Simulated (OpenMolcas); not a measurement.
**Re²⁺ among point charges: CASSCF and CASPT2 levels and susceptibility**

Aim: the splitting of the states of Re²⁺ in the field of 3 point charges, its lowest levels with spin-orbit coupling and its magnetic susceptibility.

The numbers are computed with OpenMolcas 26.06 (state-averaged CASSCF and CASPT2, spin-orbit coupling by RASSI with atomic mean-field integrals), except any that are marked as measured or tabulated.

## 1. Starting point

* Species: Re²⁺ (rhenium, Z = 75, 73 electrons)
* Basis: ANO-RCC-VDZP [7s6p4d2f1g], 68 functions
* Scalar Hamiltonian: DKH2, point nucleus
* Inactive shells: 1s 2s 2p 3s 3p 3d 4s 4p 4d 4f 5s 5p
* Active space: 5 electrons in 5 orbitals (5d)
* Some configurations of this space: 5d⁵
* Orbitals: optimised for each spin and parity, averaged over all roots

Outer shells as boxes (Hund's rule):

5d5
```
5d [↑ ][↑ ][↑ ][↑ ][↑ ]
```

The ion sits among 3 point charges of -1 e arranged as a planar triangle (D3h), 1.71 Å from the ion.

Each step is its own input file, run in one work folder so that later steps find the files of earlier ones. Labels, J, g values, rates, χT and fits are worked out afterwards by a script from the matrices that RASSI stores.

## 2. GATEWAY and SEWARD: basis and integrals

a.inp reads:

```
&GATEWAY
Coord
1

Re 0.0 0.0 0.0
Basis=ANO-RCC-VDZP
Group=NoSym
NoMove
AngMom=0.0 0.0 0.0
AMFI
XField
3 Angstrom 0
1.710000 0.000000 0.000000 -1.000000
-0.855000 1.480903 0.000000 -1.000000
-0.855000 -1.480903 0.000000 -1.000000
&SEWARD
```

The run is started by

```
OMP_NUM_THREADS=1 MOLCAS_MEM=1689 MOLCAS_PROJECT=a pymolcas a.inp > a.log
```

Output:

```text
Basis set label: RE.ANO-RCC...7S6P4D2F1G.

      Electronic valence basis set:
      ------------------
      Associated Effective Charge  75.000000 au
      Associated Actual Charge     75.000000 au
      Nuclear Model: Point charge

      Shell  nPrim  nBasis  Cartesian Spherical Contaminant
         s      24       7        X
         p      21       6        X
         d      15       4                 X
         f      11       2                 X
         g       4       1                 X
                  Relativistic Douglas-Kroll-Hess integrals:
                    - DKH order of Hamiltonian: 2
                    - DKH order of Properties : 0
                  Atomic mean-field integrals
```

## 3. CASSCF: sextets, 1 root

a.inp reads:

```
&RASSCF
FileOrb=start.orb
Symmetry=1
Spin=6
nActEl=5 0 0
Inactive=34
Ras2=5
CIRoot=1 1 1
SDav=1
CIMx=300
Iter=120 100
PrWF=0.3
OrbListing=Nothing
MaxOrb=0
>>> COPY $Project.JobIph JOB001
```

start.orb holds the contracted functions of the basis, ordered by shell, or the orbitals of the step before.

Output, cut to the lines that bear on the results:

```text
[...]
      Number of active orbitals                  5
[...]
      Spin quantum number                      2.5
[...]
      Active orbitals                            5
[...]
      Number of CSFs                             1
      Number of root(s) required                 1
[...]
      Convergence after 15 iterations
[...]
      Natural orbitals and occupation numbers for root  1
      sym 1:   1.000000   1.000000   1.000000   1.000000   1.000000
::    RASSCF root number  1 Total energy: -16677.75098400
```

## 4. CASSCF: quartets, 24 roots

a.inp reads:

```
&RASSCF
FileOrb=start.orb
Symmetry=1
Spin=4
nActEl=5 0 0
Inactive=34
Ras2=5
CIRoot=24 24 1
SDav=24
CIMx=300
Iter=120 100
PrWF=0.3
OrbListing=Nothing
MaxOrb=0
>>> COPY $Project.JobIph JOB002
```

Output, cut to the lines that bear on the results:

```text
[...]
      Number of active orbitals                  5
[...]
      Spin quantum number                      1.5
[...]
      Active orbitals                            5
[...]
      Number of CSFs                            24
      Number of root(s) required                24
[...]
      Convergence after 11 iterations
[...]
      Natural orbitals and occupation numbers for root  1
      sym 1:   0.067809   1.000000   1.932214   1.000000   0.999977
      Natural orbitals and occupation numbers for root  2
      sym 1:   1.000000   1.000000   1.932203   1.000000   0.067797
      Natural orbitals and occupation numbers for root  3
      sym 1:   0.557953   1.442047   0.558005   1.000000   1.441995
::    RASSCF root number  1 Total energy: -16677.70367662
::    RASSCF root number  2 Total energy: -16677.70367660
::    RASSCF root number  3 Total energy: -16677.69324634
[...]
::    RASSCF root number 21 Total energy: -16677.55100492
::    RASSCF root number 22 Total energy: -16677.55100491
::    RASSCF root number 23 Total energy: -16677.50894007
::    RASSCF root number 24 Total energy: -16677.50894006
```

## 5. CASSCF: doublets, 75 roots

a.inp reads:

```
&RASSCF
FileOrb=start.orb
Symmetry=1
Spin=2
nActEl=5 0 0
Inactive=34
Ras2=5
CIRoot=75 75 1
SDav=75
CIMx=300
Iter=120 100
PrWF=0.3
OrbListing=Nothing
MaxOrb=0
>>> COPY $Project.JobIph JOB003
```

The run is started by

```
OMP_NUM_THREADS=1 MOLCAS_MEM=1689 MOLCAS_PROJECT=a pymolcas a.inp > a.log
```

Output, cut to the lines that bear on the results:

```text
[...]
      Number of active orbitals                  5
[...]
      Spin quantum number                      0.5
[...]
      Active orbitals                            5
[...]
      Number of CSFs                            75
      Number of root(s) required                75
[...]
      Convergence after 10 iterations
[...]
      Natural orbitals and occupation numbers for root  1
      sym 1:   0.189126   1.751180   1.119387   0.189126   1.751180
      Natural orbitals and occupation numbers for root  2
      sym 1:   0.555023   1.402797   1.084361   0.555042   1.402776
      Natural orbitals and occupation numbers for root  3
      sym 1:   0.317623   1.660666   1.713052   0.190200   1.118458
::    RASSCF root number  1 Total energy: -16677.66436097
::    RASSCF root number  2 Total energy: -16677.65471736
::    RASSCF root number  3 Total energy: -16677.65433687
[...]
::    RASSCF root number 27 Total energy: -16677.60860940
::    RASSCF root number 28 Total energy: -16677.60749265
::    RASSCF root number 29 Total energy: -16677.60737707
::    RASSCF root number 30 Total energy: -16677.60238192
```

## 6. State interaction with spin-orbit coupling

a.inp reads:

```
&RASSI
NrOfJobIphs=3 1 24 75
1
1 2 3 4 5 6 7 8 9 10 11 12 13 14 15 16 17 18 19 20 21 22 23 24
1 2 3 4 5 6 7 8 9 10 11 12 13 14 15 16 17 18 19 20 21 22 23 24 25 26 27
28 29 30 31 32 33 34 35 36 37 38 39 40 41 42 43 44 45 46 47 48 49 50 51
52 53 54 55 56 57 58 59 60 61 62 63 64 65 66 67 68 69 70 71 72 73 74 75
IphNames
JOB001
JOB002
JOB003
EJob
SpinOrbit
DIPRint=1.0
SOCoupling=1000.0
Subsets=2
Property=9
'ANGMOM' 1 'ANGMOM' 2 'ANGMOM' 3 'MLTPL  1' 1 'MLTPL  1' 2 'MLTPL  1' 3
'AMFI' 1 'AMFI' 2 'AMFI' 3
SOProperty=3
'ANGMOM' 1 'ANGMOM' 2 'ANGMOM' 3
```

The run is started by

```
OMP_NUM_THREADS=1 MOLCAS_MEM=1689 MOLCAS_PROJECT=a pymolcas a.inp > a.log
```

Output:

```text
SPIN-FREE ENERGIES:
  (Shifted by EMIN (a.u.) =     -16677.7509840014)

 SF State       Relative EMIN(au)   Rel lowest level(eV)    D:o, cm**(-1)      L_eff

     1             0.0000000000        0.0000000000              0.0000         0.0
     2             0.0473073814        1.2872994281          10382.7701         3.0
     3             0.0473073988        1.2872999011          10382.7739         3.0
     4             0.0577376601        1.5711217697          12671.9517         3.6
     5             0.0579586008        1.5771338725          12720.4425         1.7
     6             0.0579586070        1.5771340422          12720.4439         1.7
     7             0.0598326835        1.6281302598          13131.7561         3.6
     8             0.0821509723        2.2354418384          18030.0544         2.3
    26             0.0866230347        2.3571328546          19011.5586         3.1
     9             0.0871273387        2.3708556653          19122.2405         3.8
    10             0.0871273404        2.3708557114          19122.2409         3.8
    11             0.0885688729        2.4100818107          19438.6207         3.4
    12             0.0885688768        2.4100819156          19438.6216         3.4
    27             0.0962666404        2.6195487338          21128.0854         3.2
    28             0.0966471300        2.6299023851          21211.5932         4.1
    29             0.0966471364        2.6299025569          21211.5946         4.1
    30             0.0969968240        2.6394180431          21288.3422         3.1
    31             0.1005231040        2.7353730105          22062.2712         4.7
    32             0.1005231040        2.7353730105          22062.2712         4.7
    33             0.1060987121        2.8870930350          23285.9757         3.7
    34             0.1060987239        2.8870933573          23285.9783         3.7
    35             0.1071010468        2.9143679519          23505.9628         3.4
    36             0.1071010537        2.9143681384          23505.9643         3.4
    13             0.1088723039        2.9625663124          23894.7088         1.0
    37             0.1116830860        3.0390515913          24511.6041         4.7
    14             0.1147925674        3.1236648883          25194.0564         3.3
    38             0.1154301645        3.1410147907          25333.9928         4.7
    39             0.1157779694        3.1504790437          25410.3272         3.5
    40             0.1161964109        3.1618654174          25502.1644         4.7
    15             0.1171289502        3.1872411035          25706.8332         2.9
    16             0.1171289511        3.1872411301          25706.8334         2.9
    41             0.1179516017        3.2096265928          25887.3843         4.7
    42             0.1179516111        3.2096268476          25887.3864         4.7
    43             0.1246638250        3.3922754928          27360.5470         5.4
    44             0.1246638250        3.3922754928          27360.5470         5.4
    45             0.1307642865        3.5582775077          28699.4436         2.8
    46             0.1307642930        3.5582776833          28699.4450         2.8
    47             0.1337023456        3.6382261679          29344.2730         3.4
    48             0.1337023501        3.6382262913          29344.2740         3.4
    49             0.1369153896        3.7256575492          30049.4547         5.7
Eigenvalues of complex Hamiltonian:
   -----------------------------------
  (Shifted by EMIN (a.u.) =     -16677.7509840014)

 SO State       Relative EMIN(au)   Rel lowest level(eV)    D:o, cm**(-1)     J-value

     1            -0.0091536940        0.0000000000              0.0000         2.4
     2            -0.0091536940        0.0000000000              0.0000         2.4
     3            -0.0079365113        0.0331212278            267.1407         2.1
     4            -0.0079365113        0.0331212278            267.1407         2.1
     5            -0.0065361203        0.0712278101            574.4910         1.2
     6            -0.0065361203        0.0712278101            574.4910         1.2
     7             0.0230788891        0.8770932689           7074.2343         2.6
     8             0.0230788891        0.8770932689           7074.2343         2.6
     9             0.0318076829        1.1146158493           8989.9831         3.2
    10             0.0318076829        1.1146158493           8989.9831         3.2
    11             0.0345724966        1.1898502607           9596.7896         2.1
    12             0.0345724966        1.1898502607           9596.7896         2.1
    13             0.0402923497        1.3454953945          10852.1522         3.5
    14             0.0402923497        1.3454953945          10852.1522         3.5
    15             0.0477973128        1.5497158447          12499.3012         2.1
    16             0.0477973128        1.5497158447          12499.3012         2.1
    17             0.0484935743        1.5686620831          12652.1130         3.5
    18             0.0484935743        1.5686620831          12652.1130         3.5
    19             0.0537552578        1.7118397852          13806.9190         2.2
    20             0.0537552578        1.7118397852          13806.9190         2.2
    21             0.0538147644        1.7134590446          13819.9792         2.1
    22             0.0538147644        1.7134590446          13819.9792         2.1
    23             0.0554034691        1.7566899010          14168.6596         2.0
    24             0.0554034691        1.7566899010          14168.6596         2.0
    25             0.0583620962        1.8371982442          14818.0032         2.9
    26             0.0583620962        1.8371982442          14818.0032         2.9
    27             0.0601451155        1.8857166719          15209.3307         2.4
    28             0.0601451155        1.8857166719          15209.3307         2.4
    29             0.0654005426        2.0287241299          16362.7636         2.6
    30             0.0654005426        2.0287241299          16362.7636         2.6
    31             0.0683363731        2.1086121460          17007.1039         2.2
    32             0.0683363731        2.1086121460          17007.1039         2.2
    33             0.0716731311        2.1994099584          17739.4377         2.6
    34             0.0716731311        2.1994099584          17739.4377         2.6
    35             0.0740349808        2.2636791619          18257.8037         3.8
    36             0.0740349808        2.2636791619          18257.8037         3.8
    37             0.0757588301        2.3105874898          18636.1449         1.9
    38             0.0757588301        2.3105874898          18636.1449         1.9
    39             0.0778248283        2.3668061668          19089.5791         2.3
    40             0.0778248283        2.3668061668          19089.5791         2.3
    41             0.0793884808        2.4093553173          19432.7612         3.5
Weights of the five most important spin-orbit-free states for each spin-orbit state.

 SO State  Total energy (au)           Spin-free states, spin, and weights
 -------------------------------------------------------------------------------------------------------
    1        -0.009154       1 2.5  0.8690   13 1.5  0.0470    5 1.5  0.0324    6 1.5  0.0324    2 1.5  0.0023
    2        -0.009154       1 2.5  0.8690   13 1.5  0.0470    5 1.5  0.0324    6 1.5  0.0324    2 1.5  0.0023
    3        -0.007937       1 2.5  0.9072   13 1.5  0.0310    6 1.5  0.0218    5 1.5  0.0218   17 1.5  0.0046
    4        -0.007937       1 2.5  0.9072   13 1.5  0.0310    6 1.5  0.0218    5 1.5  0.0218   17 1.5  0.0046
    5        -0.006536       1 2.5  0.9339    5 1.5  0.0212    6 1.5  0.0212   17 1.5  0.0089   18 1.5  0.0089
    6        -0.006536       1 2.5  0.9339    5 1.5  0.0212    6 1.5  0.0212   17 1.5  0.0089   18 1.5  0.0089
    7         0.023079       2 1.5  0.3319    3 1.5  0.3319    5 1.5  0.0811    6 1.5  0.0811    1 2.5  0.0417
    8         0.023079       2 1.5  0.3319    3 1.5  0.3319    5 1.5  0.0811    6 1.5  0.0811    1 2.5  0.0417
    9         0.031808       2 1.5  0.3548    3 1.5  0.3548    4 1.5  0.0563    7 1.5  0.0492    6 1.5  0.0444
   10         0.031808       2 1.5  0.3548    3 1.5  0.3548    4 1.5  0.0563    7 1.5  0.0492    6 1.5  0.0444
   11         0.034572       5 1.5  0.3932    6 1.5  0.3932   26 0.5  0.0659    2 1.5  0.0324    3 1.5  0.0324
   12         0.034572       5 1.5  0.3932    6 1.5  0.3932   26 0.5  0.0659    2 1.5  0.0324    3 1.5  0.0324
```

These steps took 29 s in all on 1 thread, shared host.

States without spin-orbit coupling:

| state | degeneracy | E (cm-1) | free-ion L (%) |
| --- | --- | --- | --- |
| 6A1 | 1 | 0 | S (100) |
| 4E | 2 | 10383 | G (43) |
| 4A2 | 1 | 12672 | G (73) |
| 4E | 2 | 12720 | D (60) |
| 4A1 | 1 | 13132 | G (73) |
| 4A1 | 1 | 18030 | D (82) |
| 2A1 | 1 | 19012 | G (46) |
| 4E | 2 | 19122 | G (100) |
| 4E | 2 | 19439 | G (79) |
| 2A2 | 1 | 21128 | F (82) |
| 2E | 2 | 21212 | G (35) |
| 2A1 | 1 | 21288 | F (85) |
| 2E | 2 | 22062 | H (65) |
| 2E | 2 | 23286 | H (32) |
| 2E | 2 | 23506 | D (43) |
| 4A2 | 1 | 23895 | P (97) |
| 2A1 | 1 | 24512 | I (62) |
| 4A1 | 1 | 25194 | F (82) |
| 2A2 | 1 | 25334 | H (72) |
| 2A2 | 1 | 25410 | F (56) |
| doublet | 1 | 25502 | H (73) |
| 4E | 2 | 25707 | D (48) |
| 2E | 2 | 25887 | I (60) |
| 2E | 2 | 27361 | I (79) |

With spin-orbit coupling:

```csv
E (cm-1),Degeneracy,2S+1,g
0.0,2,6,1.93 5.79 5.79
267.1,2,6,0.00 0.00 5.87
574.5,2,6,0.00 0.00 9.86
7074,2,4,1.25 1.36 1.36
8990,2,4,0.00 0.00 1.92
9597,2,4,0.48 0.48 3.51
10852,2,4,0.48 0.48 5.23
12499,2,4,0.00 0.00 0.19
12652,2,4,0.33 0.33 7.98
13807,2,4,0.34 0.44 0.44
13820,2,4,0.78 0.78 3.57
14169,2,4,0.90 0.90 8.20
14818,2,4,0.00 0.00 11.35
15209,2,4,0.00 0.00 3.74
16363,2,4,2.11 2.48 2.48
17007,2,4,0.10 0.10 6.42
17739,2,4,0.00 0.00 5.55
18258,2,4,1.14 3.88 3.88
18636,2,4,0.12 0.12 3.46
19090,2,4,0.24 0.24 6.56
19433,2,4,0.00 0.00 3.62
19559,2,4,1.90 4.69 4.69
20252,2,4,0.00 0.00 13.47
20789,2,4,0.00 0.00 9.72
```

The table of states holds 24 of 67 computed; the rest, higher up, is left out. Labels of spin-orbit levels are those of the rotation subgroup (D3 for D3h). Principal g values are given for doublets only; a zero marks a field direction without first-order Zeeman splitting.

Powder χT (cm³ K/mol): 2.24 at 2 K, 2.27 at 5 K, 2.31 at 10 K, 2.41 at 20 K, 2.71 at 50 K, 3.14 at 100 K, 3.45 at 150 K, 3.65 at 200 K, 3.78 at 250 K, 3.87 at 300 K.

(Continued in part 2 of 2.)
